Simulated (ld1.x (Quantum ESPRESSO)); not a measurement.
**An RRKJ potential for gadolinium, from input to tests**

Task: generate the file, and judge it by its errors in other configurations, its logarithmic derivatives, its ghosts and its cutoff.

The numbers are computed with ld1.x (Quantum ESPRESSO) 7.5 (LDA (PZ), fully relativistic, spin-unpolarised reference atom).

## Step 1: Settings

The settings as typed:

- element: gadolinium (Gd, Z = 64)
- type: norm-conserving RRKJ (Kleinman–Bylander form)
- frozen core: [Kr] 4d10 4f7
- valence charge: 11
- reference configuration: 5s2 5p6 5d1 6s2 6p0
- partial waves: 5s (bound): rc 1.40 bohr; 5p (bound): rc 2.40 bohr; 5d (bound): rc 2.70 bohr; 5f channel at 0.5 Ry: rc 2.75 bohr
- occupied shells without a wave: 6s
- local potential: the f channel
- core correction: Bessel-smoothed model core inside 1.20 bohr

## Step 2: Generating the potential

Contents of Gd.in:

```
 &input
   title='Gd', zed=64., rel=2, dft='PZ', iswitch=3,
   config='[Xe] 4f7 5d1 5f-2 6s2 6p0', rel_dist='average',
   nld=7, rlderiv=3.00, eminld=-6.0, emaxld=5.0, deld=0.02
 /
 &inputp
   pseudotype=2, tm=.false., rho0=0.02, lloc=3,
   nlcc=.true., new_core_ps=.true., rcore=1.20,
   file_pseudopw='Gd.UPF', file_wfcaegen='ae.wfc', file_wfcncgen='nc.wfc', file_beta='beta', file_chi='chi'
 /
4
5S  1  0   2.00   0.00  1.40  1.40  0.0
5P  2  1   6.00   0.00  2.40  2.40  0.0
5D  3  2   1.00   0.00  2.70  2.70  0.0
5F  4  3  -2.00   0.50  2.75  2.75  0.0
 &test
   configts(1)='5s2 5p6 5d1 6s2 6p0'
 /
```

On the command line:

```sh
$ ld1.x < Gd.in > Gd.out
```

What the program wrote to Gd.out (without the banner and most projector matrices):

```text
     Program LD1 v.7.5
 classical turning point too close to mesh           4           3           3
 classical turning point too close to mesh           4           3          -4
     --------------------------- All-electron run ----------------------------

     Gd
     dirac relativistic calculation

     atomic number is 64.00
     dft =PZ   lsd =0 sic =0 latt =0  beta=0.20 tr2=1.0E-14
     Exchange-correlation= PZ
                           (   1   1   0   0   0   0   0)
     mesh =1263 r(mesh) = 101.10069 a.u. xmin = -7.00 dx = 0.01250
     1 Ry =  13.60569312 eV, c = 137.03599908

     n l j   nl                  e(Ry)          e(Ha)          e(eV)
     Spin orbit split results
     1 0 0.5 1S 1( 2.00)     -3675.2860     -1837.6430    -50004.8129
     2 0 0.5 2S 1( 2.00)      -606.6171      -303.3085     -8253.4460
     2 1 0.5 2P 1( 2.00)      -576.2080      -288.1040     -7839.7086
     2 1 1.5 2P 1( 4.00)      -525.1224      -262.5612     -7144.6536
     3 0 0.5 3S 1( 2.00)      -134.4422       -67.2211     -1829.1798
     3 1 0.5 3P 1( 2.00)      -121.2409       -60.6205     -1649.5668
     3 1 1.5 3P 1( 4.00)      -110.7664       -55.3832     -1507.0535
     4 0 0.5 4S 1( 2.00)       -27.0407       -13.5203      -367.9074
     4 1 0.5 4P 1( 2.00)       -21.9034       -10.9517      -298.0106
     4 1 1.5 4P 1( 4.00)       -19.5587        -9.7793      -266.1094
     3 2 1.5 3D 1( 4.00)       -87.8966       -43.9483     -1195.8946
     3 2 2.5 3D 1( 6.00)       -85.6124       -42.8062     -1164.8159
     5 0 0.5 5S 1( 2.00)        -3.6588        -1.8294       -49.7807
     5 1 0.5 5P 1( 2.00)        -2.2389        -1.1194       -30.4615
     5 1 1.5 5P 1( 4.00)        -1.9149        -0.9575       -26.0541
     4 2 1.5 4D 1( 4.00)       -11.0812        -5.5406      -150.7678
     4 2 2.5 4D 1( 6.00)       -10.6573        -5.3287      -145.0003
     4 3 2.5 4F 1( 3.00)        -0.6841        -0.3421        -9.3078
     4 3 3.5 4F 1( 4.00)        -0.6284        -0.3142        -8.5495
     5 2 1.5 5D 1( 0.40)        -0.2100        -0.1050        -2.8578
     5 2 2.5 5D 1( 0.60)        -0.1901        -0.0951        -2.5870
     6 0 0.5 6S 1( 2.00)        -0.3142        -0.1571        -4.2744
     6 1 0.5 6P 1( 0.00)        -0.1161        -0.0580        -1.5794
     6 1 1.5 6P 1( 0.00)        -0.0972        -0.0486        -1.3221
     Averaged results
     1 0     1S 1( 2.00)     -3675.2860     -1837.6430    -50004.8129
     2 0     2S 1( 2.00)      -606.6171      -303.3085     -8253.4460
     2 1     2P 1( 6.00)      -542.1509      -271.0754     -7376.3386
     3 0     3S 1( 2.00)      -134.4422       -67.2211     -1829.1798
     3 1     3P 1( 6.00)      -114.2579       -57.1289     -1554.5579
     4 0     4S 1( 2.00)       -27.0407       -13.5203      -367.9074
     4 1     4P 1( 6.00)       -20.3402       -10.1701      -276.7431
     3 2     3D 1(10.00)       -86.5261       -43.2630     -1177.2474
     5 0     5S 1( 2.00)        -3.6588        -1.8294       -49.7807
     5 1     5P 1( 6.00)        -2.0229        -1.0115       -27.5233
     4 2     4D 1(10.00)       -10.8269        -5.4134      -147.3073
     4 3     4F 1( 7.00)        -0.6523        -0.3261        -8.8745
     5 2     5D 1( 1.00)        -0.1981        -0.0991        -2.6953
     5 3     5F 1( 0.00)        -0.1795        -0.0898        -2.4425
     6 0     6S 1( 2.00)        -0.3142        -0.1571        -4.2744
     6 1     6P 1( 0.00)        -0.1035        -0.0517        -1.4079

     final scf error:  9.5E-15 reached in  28 iterations

     Etot =  -22545.058689 Ry,  -11272.529345 Ha, -306741.149966 eV

     Ekin =   24582.419300 Ry,   12291.209650 Ha,  334460.853213 eV
     Encl =  -55400.940679 Ry,  -27700.470339 Ha, -753768.197603 eV
     Eh   =    8757.775554 Ry,    4378.887777 Ha,  119155.606623 eV
     Exc  =    -484.312864 Ry,    -242.156432 Ha,   -6589.412199 eV

     normalization and overlap integrals

     s(1S/1S) =  1.000000  <r> =   0.0219  <r2> =    0.0007  r(max) =   0.0140
     s(2S/2S) =  1.000000  <r> =   0.0928  <r2> =    0.0102  r(max) =   0.0794
     s(2P/2P) =  1.000000  <r> =   0.0775  <r2> =    0.0074  r(max) =   0.0603
     s(2P/2P) =  1.000000  <r> =   0.0843  <r2> =    0.0087  r(max) =   0.0658
     s(3S/3S) =  1.000000  <r> =   0.2442  <r2> =    0.0683  r(max) =   0.2239
     s(3P/3P) =  1.000000  <r> =   0.2338  <r2> =    0.0636  r(max) =   0.2130
     s(3P/3P) =  1.000000  <r> =   0.2469  <r2> =    0.0707  r(max) =   0.2239
     s(4S/4S) =  1.000000  <r> =   0.5531  <r2> =    0.3456  r(max) =   0.5174
     s(4P/4P) =  1.000000  <r> =   0.5648  <r2> =    0.3634  r(max) =   0.5174
     s(4P/4P) =  1.000000  <r> =   0.5947  <r2> =    0.4025  r(max) =   0.5440
     s(3D/3D) =  1.000000  <r> =   0.2188  <r2> =    0.0564  r(max) =   0.1788
     s(3D/3D) =  1.000000  <r> =   0.2229  <r2> =    0.0584  r(max) =   0.1811
     s(5S/5S) =  1.000000  <r> =   1.3322  <r2> =    1.9981  r(max) =   1.1956
     s(5P/5P) =  1.000000  <r> =   1.4955  <r2> =    2.5427  r(max) =   1.3049
     s(5P/5P) =  1.000000  <r> =   1.5939  <r2> =    2.8916  r(max) =   1.3718
     s(4D/4D) =  1.000000  <r> =   0.6302  <r2> =    0.4611  r(max) =   0.5508
     s(4D/4D) =  1.000000  <r> =   0.6408  <r2> =    0.4765  r(max) =   0.5647
     s(4F/4F) =  1.000000  <r> =   0.8588  <r2> =    0.9715  r(max) =   0.5647
     s(4F/4F) =  1.000000  <r> =   0.8719  <r2> =    1.0052  r(max) =   0.5718
     s(5D/5D) =  1.000000  <r> =   2.7683  <r2> =    9.4564  r(max) =   1.9467
     s(5D/5D) =  1.000000  <r> =   2.8707  <r2> =   10.1958  r(max) =   1.9959
     s(6S/6S) =  1.000000  <r> =   3.9492  <r2> =   17.7319  r(max) =   3.3321
     s(6P/6P) =  1.000000  <r> =   5.2865  <r2> =   32.1845  r(max) =   4.3324
     s(6P/6P) =  1.000000  <r> =   5.6511  <r2> =   36.7750  r(max) =   4.6698

     ------------------------ End of All-electron run ------------------------

     --------------------- Generating NC pseudopotential ---------------------

      Generating local pot.: lloc=3, j= 2.50, matching radius rcloc =   2.7500

      Generating local pot.: lloc=3, j= 3.50, matching radius rcloc =   2.7500

      Computing core charge for nlcc:

       r > 1.21 : true rho core
      Core charge pseudized with two Bessel functions
      Integrated core pseudo-charge :  16.90

     Fully relativistic calculation: |psi|^2

     Wfc 5S LC norm =  0.99972651 SC norm =  0.00027345 missing  0.00000004

     Wfc 5P LC norm =  0.99978299 SC norm =  0.00021694 missing  0.00000007

     Wfc 5P LC norm =  0.99980783 SC norm =  0.00019181 missing  0.00000036

     Wfc 5D LC norm =  0.99993249 SC norm =  0.00006744 missing  0.00000007

     Wfc 5D LC norm =  0.99993707 SC norm =  0.00005867 missing  0.00000425

      Wfc   5S  rcut= 1.407  Estimated cut-off energy=       24.31 Ry
      Using 4 Bessel functions for this wfc, rho(0) = 0.020
      This function has    0 nodes for 0 < r <    1.407

      Wfc   5P  rcut= 2.378  Estimated cut-off energy=       32.65 Ry
      This function has    0 nodes for 0 < r <    2.378

      Wfc   5P  rcut= 2.378  Estimated cut-off energy=       32.44 Ry
      This function has    0 nodes for 0 < r <    2.378

      Wfc   5D  rcut= 2.694  Estimated cut-off energy=       32.04 Ry
      This function has    0 nodes for 0 < r <    2.694

      Wfc   5D  rcut= 2.694  Estimated cut-off energy=       32.00 Ry
      This function has    0 nodes for 0 < r <    2.694

     ------------------- End of pseudopotential generation -------------------

 classical turning point too close to mesh           4           3           3
 classical turning point too close to mesh           4           3          -4
     [... the all-electron block is printed once more ...]


     Computing logarithmic derivative in   2.99632
     Message from routine compute phi:
     negative determinant

      ld=  -0.189535 f2ae  0.089098 faenor  0.573750
     Computing logarithmic derivative in   2.99632
     Computing the partial wave expansion
     R is outside the sphere for l=    0 j= 0.50
     R is outside the sphere for l=    1 j= 0.50
     R is outside the sphere for l=    1 j= 1.50
     R is outside the sphere for l=    2 j= 1.50
     R is outside the sphere for l=    2 j= 2.50
       no projector for channel:   3
       no projector for channel:   3

     ---------------------- Testing the pseudopotential ----------------------

     Gd
     dirac relativistic calculation

     atomic number is 64.00   valence charge is 11.00
     dft =PZ   lsd =0 sic =0 latt =0  beta=0.20 tr2=1.0E-14
     mesh =1263 r(mesh) = 101.10069 xmin = -7.00 dx = 0.01250

     n l  j  nl             e AE (Ry)       e PS (Ry)    De AE-PS (Ry)
     1 0 0.5 5S   1( 2.00)       -3.65882       -3.65882       -0.00000
     2 1 0.5 5P   1( 2.00)       -2.23888       -2.23888       -0.00000
     2 1 1.5 5P   1( 4.00)       -1.91494       -1.91494       -0.00000
     3 2 1.5 5D   1( 0.40)       -0.21005       -0.21005       -0.00000
     3 2 2.5 5D   1( 0.60)       -0.19014       -0.19014        0.00000
     2 0 0.5 6S   1( 2.00)       -0.31416       -0.23183       -0.08233  !
     3 1 0.5 6P   1( 0.00)       -0.11609       -0.09088       -0.02521  !
     3 1 1.5 6P   1( 0.00)       -0.09717       -0.07904       -0.01813  !

     eps = 2.9E-16  iter =  9

     Etot =  -22545.058689 Ry,  -11272.529345 Ha, -306741.149966 eV
     Etotps =  -106.169085 Ry,     -53.084543 Ha,   -1444.503993 eV

     Ekin =      20.155109 Ry,      10.077555 Ha,     274.224230 eV
     Encl =    -152.594240 Ry,     -76.297120 Ha,   -2076.150395 eV
     Ehrt =      54.840177 Ry,      27.420088 Ha,     746.138618 eV
     Ecxc =     -45.901596 Ry,     -22.950798 Ha,    -624.523035 eV
     (Ecc =     -32.753726 Ry,     -16.376863 Ha,    -445.637146 eV)
     Epseu=      17.331465 Ry,       8.665732 Ha,     235.806590 eV

     ---------------------- End of pseudopotential test ----------------------
```

Run time: 3.2 s. Hardware: 1 thread, shared host. (Generation and the later configuration tests together.)

[end of part 1 of 2]
